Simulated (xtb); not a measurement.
**C4H12Cl2PdS2 (trans-PdCl2(SMe2)2) at 4 levels**

Wanted: a comparison of 4 runs (GFN-FF, GFN2-xTB, GFN0-xTB, GFN1-xTB) of C4H12Cl2PdS2 (trans-PdCl2(SMe2)2). 

The calculation is run with xtb 6.7.1.

3 further runs of the same task are left out: 1 that didn't finish, 2 set aside as unsound or not needed.

**1. The system as given**

C4H12Cl2PdS2: 21 atoms, total charge 0, spin state singlet. SMILES: `C[S](C)->[Pd]([Cl])([Cl])<-[S](C)C`. Geometry: a GFN2-xTB relaxation, a rough one for these elements and not checked as a minimum. This is one conformer, not always the lowest.

Some bond lengths: Pd1–Cl2 2.290 Å, Pd1–S3 2.314 Å, S3–C4 1.813 Å, S3–C5 1.822 Å, Pd1–Cl12 2.295 Å, Pd1–S13 2.320 Å, S13–C14 1.823 Å, S13–C15 1.813 Å, C4–H6 1.089 Å, C4–H7 1.087 Å, C4–H8 1.086 Å, C5–H9 1.091 Å, C5–H10 1.087 Å, C5–H11 1.092 Å, C14–H16 1.092 Å, C14–H17 1.087 Å. Some angles: Cl2–Pd1–S3 86.9°, Cl2–Pd1–Cl12 179.4°, Cl2–Pd1–S13 93.6°, S3–Pd1–Cl12 93.4°, S3–Pd1–S13 179.3°, Cl12–Pd1–S13 86.1°, Pd1–S3–C4 109.3°, Pd1–S3–C5 91.6°, C4–S3–C5 99.3°, Pd1–S13–C14 89.8°.

**2. Energy and gradient at GFN-FF (run 1)**

.CHRG reads:

```
0
```

.UHF reads:

```
0
```

coord reads:

```
$coord
      0.133301280831      0.010166726550      0.002192082305  pd
      2.020117227225      0.344629353348      3.881932096990  cl
     -0.191372564641      4.371314471484      0.046354981837  s
     -2.942832699357      5.322489219053     -1.761470412547  c
      2.212793702892      4.668870747068     -2.400575787896  c
     -3.205391247113      4.026174892083     -3.337048466215  h
     -2.654838437964      7.251351571720     -2.404600904541  h
     -4.555902919338      5.237375954400     -0.494673607643  h
      1.607155377210      3.620639665738     -4.069789771039  h
      2.483478072983      6.658450000119     -2.837310392558  h
      3.957275477579      3.872955897898     -1.635860317044  h
     -1.794502825206     -0.350733168731     -3.866266267417  cl
      0.405950966092     -4.365116169796     -0.057447674189  s
     -2.248415040341     -4.545452733869      2.132329164505  c
      2.902864991821     -5.445888334992      2.025162795978  c
     -1.776096892752     -3.501813687022      3.849428807646  h
     -2.637887594626     -6.518440191545      2.555023104062  h
     -3.875525925428     -3.695227155877      1.185595273329  h
      3.085469227244     -4.143942624169      3.606976945857  h
      2.437312063759     -7.344874117628      2.652003848777  h
      4.637028861868     -5.472968110357      0.928082294326  h
$end
```

The run is started by

```bash
xtb --grad --gfnff --parallel 1 -- coord > coord.out 2> xtb.err
```

Log:

```text
* xtb version 6.7.1
[...]
         ::                     SUMMARY                     ::
         :::::::::::::::::::::::::::::::::::::::::::::::::::::
         :: total energy              -2.571540612496 Eh    ::
         :: gradient norm              0.035232174776 Eh/a0 ::
         ::.................................................::
         :: bond energy               -2.629285069499 Eh    ::
         :: angle energy               0.013914827799 Eh    ::
         :: torsion energy             0.000866886026 Eh    ::
         :: repulsion energy           0.108554359307 Eh    ::
         :: electrostat energy        -0.044282429641 Eh    ::
         :: dispersion energy         -0.018884387331 Eh    ::
         :: HB energy                  0.000000000000 Eh    ::
         :: XB energy                  0.000000000000 Eh    ::
         :: bonded atm energy         -0.002424799158 Eh    ::
         :: external energy            0.000000000000 Eh    ::
         :: add. restraining           0.000000000000 Eh    ::
         :: total charge              -0.000000000000 e     ::
[...]
molecular dipole:
                 x           y           z       tot (Debye)
 q only:       -0.041      -0.001      -0.000       0.103
           -------------------------------------------------
          | TOTAL ENERGY               -2.571540612496 Eh   |
          | GRADIENT NORM               0.035232174776 Eh/α |
           -------------------------------------------------
########################################################################
[WARNING] Runtime exception occurred
-1- gfnff_setup: Could not read topology file.
########################################################################
[...]
```

Standard error:

```text
normal termination of xtb
```

It took 0.022 s on 1 thread of Arm Neoverse N1, shared host.

**3. Energy and forces at GFN2-xTB (run 2)**

coord is that of step 2.

The run is started by

```bash
xtb coord --json --grad --gfn 2 -c 0 --parallel 1 > xtb.out
```

Log:

```text
* xtb version 6.7.1
[...]
          :  # basis functions                  78          :
[...]
          :  # electrons                        64          :
[...]
          :  Hamiltonian                  GFN2-xTB          :
[...]
          :  net charge                          0          :
          :  unpaired electrons                  0          :
[...]
   *** convergence criteria satisfied after 14 iterations ***
[...]
         ::                     SUMMARY                     ::
         :::::::::::::::::::::::::::::::::::::::::::::::::::::
         :: total energy             -34.913736054369 Eh    ::
         :: gradient norm              0.000512665810 Eh/a0 ::
         :: HOMO-LUMO gap              1.865458046141 eV    ::
         ::.................................................::
         :: SCC energy               -35.154176581661 Eh    ::
         :: -> isotropic ES            0.052084694821 Eh    ::
         :: -> anisotropic ES         -0.006309846203 Eh    ::
         :: -> anisotropic XC          0.009869861311 Eh    ::
         :: -> dispersion             -0.023066341833 Eh    ::
         :: repulsion energy           0.240440527292 Eh    ::
         :: add. restraining           0.000000000000 Eh    ::
         :: total charge              -0.000000000000 e     ::
         :::::::::::::::::::::::::::::::::::::::::::::::::::::
[...]
        32        2.0000           -0.3556145              -9.6768 (HOMO)
        33                         -0.2870602              -7.8113 (LUMO)
[...]
     #   Z          covCN         q      C6AA      α(0)
     1  46          3.442    -0.105   275.328    34.220
     2  17          0.844    -0.420   112.831    16.250
     3  16          2.863     0.119   136.294    19.649
     4   6          3.744    -0.096    22.400     6.752
     5   6          3.751    -0.082    22.136     6.710
     6   1          0.925     0.114     1.664     2.017
     7   1          0.925     0.065     2.141     2.288
     8   1          0.925     0.075     2.026     2.226
     9   1          0.924     0.114     1.663     2.016
    10   1          0.925     0.067     2.124     2.279
    11   1          0.924     0.100     1.782     2.087
    12  17          0.846    -0.427   113.055    16.266
    13  16          2.864     0.116   136.387    19.656
    14   6          3.755    -0.081    22.095     6.702
[...]
          | TOTAL ENERGY              -34.913736054369 Eh   |
          | GRADIENT NORM               0.000512665810 Eh/α |
          | HOMO-LUMO GAP               1.865458046141 eV   |
           -------------------------------------------------
[...]
```

Standard error:

```text
normal termination of xtb
```

It took 0.071 s on 1 thread of Arm Neoverse N1, shared host.

Run 3 isn't shown in full; the table further down has it.

**4. Energy and forces at GFN1-xTB (run 4)**

start.xyz reads:

```xyz
21
trans-PdCl2(SMe2)2
Pd     0.07054000     0.00538000     0.00116000
Cl     1.06900000     0.18237000     2.05423000
S     -0.10127000     2.31320000     0.02453000
C     -1.55728000     2.81654000    -0.93213000
C      1.17096000     2.47066000    -1.27033000
H     -1.69622000     2.13056000    -1.76589000
H     -1.40488000     3.83725000    -1.27246000
H     -2.41088000     2.77150000    -0.26177000
H      0.85047000     1.91596000    -2.15364000
H      1.31420000     3.52350000    -1.50144000
H      2.09410000     2.04948000    -0.86566000
Cl    -0.94961000    -0.18560000    -2.04594000
S      0.21482000    -2.30992000    -0.03040000
C     -1.18981000    -2.40535000     1.12838000
C      1.53613000    -2.88184000     1.07167000
H     -0.93987000    -1.85308000     2.03703000
H     -1.39591000    -3.44941000     1.35206000
H     -2.05084000    -1.95543000     0.62739000
H      1.63276000    -2.19288000     1.90873000
H      1.28977000    -3.88674000     1.40338000
H      2.45381000    -2.89617000     0.49112000
```

The run is started by

```bash
xtb --json --gfn 1 --grad -P 1 -- start.xyz > start.out
```

Log:

```text
* xtb version 6.7.1
[...]
          :  # basis functions                  90          :
[...]
          :  # electrons                        64          :
[...]
          :  Hamiltonian                  GFN1-xTB          :
[...]
          :  net charge                          0          :
          :  unpaired electrons                  0          :
[...]
   *** convergence criteria satisfied after 11 iterations ***
[...]
         ::                     SUMMARY                     ::
         :::::::::::::::::::::::::::::::::::::::::::::::::::::
         :: total energy             -35.379886989768 Eh    ::
         :: gradient norm              0.018920724802 Eh/a0 ::
         :: HOMO-LUMO gap              2.330004081097 eV    ::
         ::.................................................::
         :: SCC energy               -35.602881723803 Eh    ::
         :: -> electrostatic           0.022933204187 Eh    ::
         :: repulsion energy           0.236888891341 Eh    ::
         :: dispersion energy         -0.013894157306 Eh    ::
         :: halogen bond corr.         0.000000000000 Eh    ::
         :: add. restraining           0.000000000000 Eh    ::
         :: total charge              -0.000000000000 e     ::
         :::::::::::::::::::::::::::::::::::::::::::::::::::::
[...]
        32        2.0000           -0.4134358             -11.2502 (HOMO)
        33                         -0.3278097              -8.9202 (LUMO)
[...]
     #   Z sym  total        # sym  WBO       # sym  WBO       # sym  WBO
 ---------------------------------------------------------------------------
     1  46      2.761 --     2      0.718    12      0.707     3      0.589
                            13      0.582
     2  17      0.907 --     1      0.718
     3  16      2.620 --     5      0.961     4      0.957     1      0.589
     4   6      3.959 --     7      0.987     8      0.983     6      0.973
                             3      0.957
     5   6      3.966 --    10      0.986     9      0.980    11      0.978
                             3      0.961
     6   1      1.022 --     4      0.973
     7   1      1.005 --     4      0.987
     8   1      1.002 --     4      0.983
     9   1      1.011 --     5      0.980
    10   1      1.007 --     5      0.986
[...]
          | TOTAL ENERGY              -35.379886989768 Eh   |
          | GRADIENT NORM               0.018920724802 Eh/α |
          | HOMO-LUMO GAP               2.330004081097 eV   |
           -------------------------------------------------
[...]
```

Standard error:

```text
normal termination of xtb
```

Run time: 0.089 s. Hardware: 1 thread of Arm Neoverse N1, shared host.

**5. Overview of the runs**

| run | level | energy (Eh) | dipole moment (D) | dispersion energy (kJ/mol) | largest force (eV/Å) | wall time |
| --- | --- | --- | --- | --- | --- | --- |
| 1 | GFN-FF | -2.571541 | 0.10 | -49.58 | 0.784 | 0.022 s |
| 2 | GFN2-xTB | -34.913736 | 0.28 | -60.56 | 0.015 | 0.071 s |
| 3 | GFN0-xTB | -34.426180 | 0.24 | -26.59 | 0.665 | 0.051 s |
| 4 | GFN1-xTB | -35.379887 | 0.25 | -36.48 | 0.395 | 0.089 s |

**6. What came out**

| quantity | value |
| --- | --- |
| run 4: total energy | -35.37989 Eh |
| run 4: dipole moment | 0.25 D |
| run 4: HOMO energy | -11.25 eV |
| run 4: LUMO energy | -8.92 eV |
| run 4: HOMO–LUMO gap | 2.33 eV |
| run 4: dispersion energy | -36.48 kJ/mol |
| run 4: largest force on an atom | 0.395 eV/Å |

What this shows: The dipole moment (its size) runs from 0.10 D (GFN-FF) to 0.28 D (GFN2-xTB). Over runs 2, 3, 4 the HOMO–LUMO gap runs from 1.87 eV (GFN2-xTB) to 2.82 eV (GFN0-xTB). Force-field and semi-empirical energies have zeros of their own, so their totals don't compare. All runs together took 0.23 s, the longest 0.089 s.
